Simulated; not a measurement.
# PbS (rocksalt type): Wannier runs under varied settings

Aim: run 2 Wannier inputs for PbS (rocksalt type) as typed, and read from each log whether it ends well.

Computed with an electronic-structure code (plane waves, PAW; the settings change from run to run, as each input shows, unless a step's input says otherwise).

**1. Starting point**

The structure is cubic, space group Fm-3m (No. 225). Conventional cell: a = 5.974 Å, b = 5.974 Å, c = 5.974 Å, α = 90.00°, β = 90.00°, γ = 90.00°. Pb (site symmetry m-3m) is surrounded by 6 S at 2.99 Å. S (site symmetry m-3m) has 6 Pb at 2.99 Å in its first shell of neighbours.

As a file:

```
Pb S
1.0
     0.00000    2.98723    2.98723
     2.98723    0.00000    2.98723
     2.98723    2.98723    0.00000
Pb S
1 1
Direct
  0.00000 0.00000 0.00000
  0.50000 0.50000 0.50000
```

The cell was relaxed beforehand with r2SCAN; those runs aren't shown. No run includes spin-orbit coupling, which matters for Pb.

**2. Input 1**

File input.yaml:

```yaml
crystal:
  lattice:
    - [0.0, 2.9872327164, 2.9872327164]
    - [2.9872327164, 0.0, 2.9872327164]
    - [2.9872327164, 2.9872327164, 0.0]
  atoms:
    - { symbol: Pb, position: [0.0, 0.0, 0.0] }
    - { symbol: S, position: [0.5, 0.5, 0.5] }
kpoints:
  mp_grid: { grid: [6, 6, 6] }
  band_path:
    path:
      - [[0.0, 0.0, 0.0], [0.5, 0.0, 0.5], [0.625, 0.25, 0.625]]
      - [[0.375, 0.375, 0.75], [0.0, 0.0, 0.0], [0.5, 0.5, 0.5], [0.5, 0.25, 0.75], [0.5, 0.0, 0.5]]
    npoints: 10
hamiltonian:
  xc: pbe
scf:
  occupations: { method: fixed }
  n_extra_bands: 7
output:
  forces: false
  stress: false
  eigenvalues: true
  wannier:
    kmesh: [6, 6, 6]
    projections: [{ species: Pb, l: f }]
    minimise: true
    write_hr: true
    conv_tol: 1.0e-08
    max_iter: 1000
    disentanglement: { window: [-17.91, 24.53], frozen_window: [0.09, 10.03] }
```

The run is started by

```
$ dft run input.yaml --threads 4 --pin off --max-ram 3686MiB --backend cpu --events-out ev --progress --plain --runs-dir out
```

What it wrote:

```text
Error: inconsistent input (output.wannier.projections): output.wannier: the Pb pseudopotential carries no l=3 pseudo-atomic shell — pick an l its table provides
```

Run time: 0.05 s. Hardware: 4 threads of Arm Neoverse V1, shared host; peak memory 0.077 GiB.

**Diagnosis.** Refused before any calculation. F orbitals are asked of an element that binds none here. Cure: project on valence shells.

**3. Input 2**

input.yaml, as its differences from that of step 2:

```diff
@@ -19,3 +19,3 @@
   occupations: { method: fixed }
-  n_extra_bands: 7
+  n_extra_bands: 6
 output:
@@ -26,3 +26,3 @@
     kmesh: [6, 6, 6]
-    projections: [{ species: Pb, l: f }]
+    projections: []
     minimise: true
```

The run is started by

```
$ dft run input.yaml --threads 4 --pin off --max-ram 3686MiB --backend cpu --events-out ev --progress --plain --runs-dir out
```

What it wrote:

```text
Error: invalid value for `output.wannier.projections`: must list at least one trial orbital
```

Run time: 0.05 s. Hardware: 4 threads of Arm Neoverse V1, shared host; peak memory 0.077 GiB.

What is wrong: Refused before any calculation. No trial orbital is listed. Cure: list the trial orbitals.

**4. How the runs ended**

| input | settings | ended | fault | time |
| --- | --- | --- | --- | --- |
| 1 | PBE, 7 functions, 6×6×6, window -17.91 to 24.53 eV, frozen 0.09 to 10.03 eV | refused | f orbitals are asked of an element that binds none here | 0.05 s |
| 2 | PBE, 0 functions, 6×6×6, window -17.91 to 24.53 eV, frozen 0.09 to 10.03 eV | refused | no trial orbital is listed | 0.05 s |

2 refused. No run passed without a fault or warning, so no result is quoted.
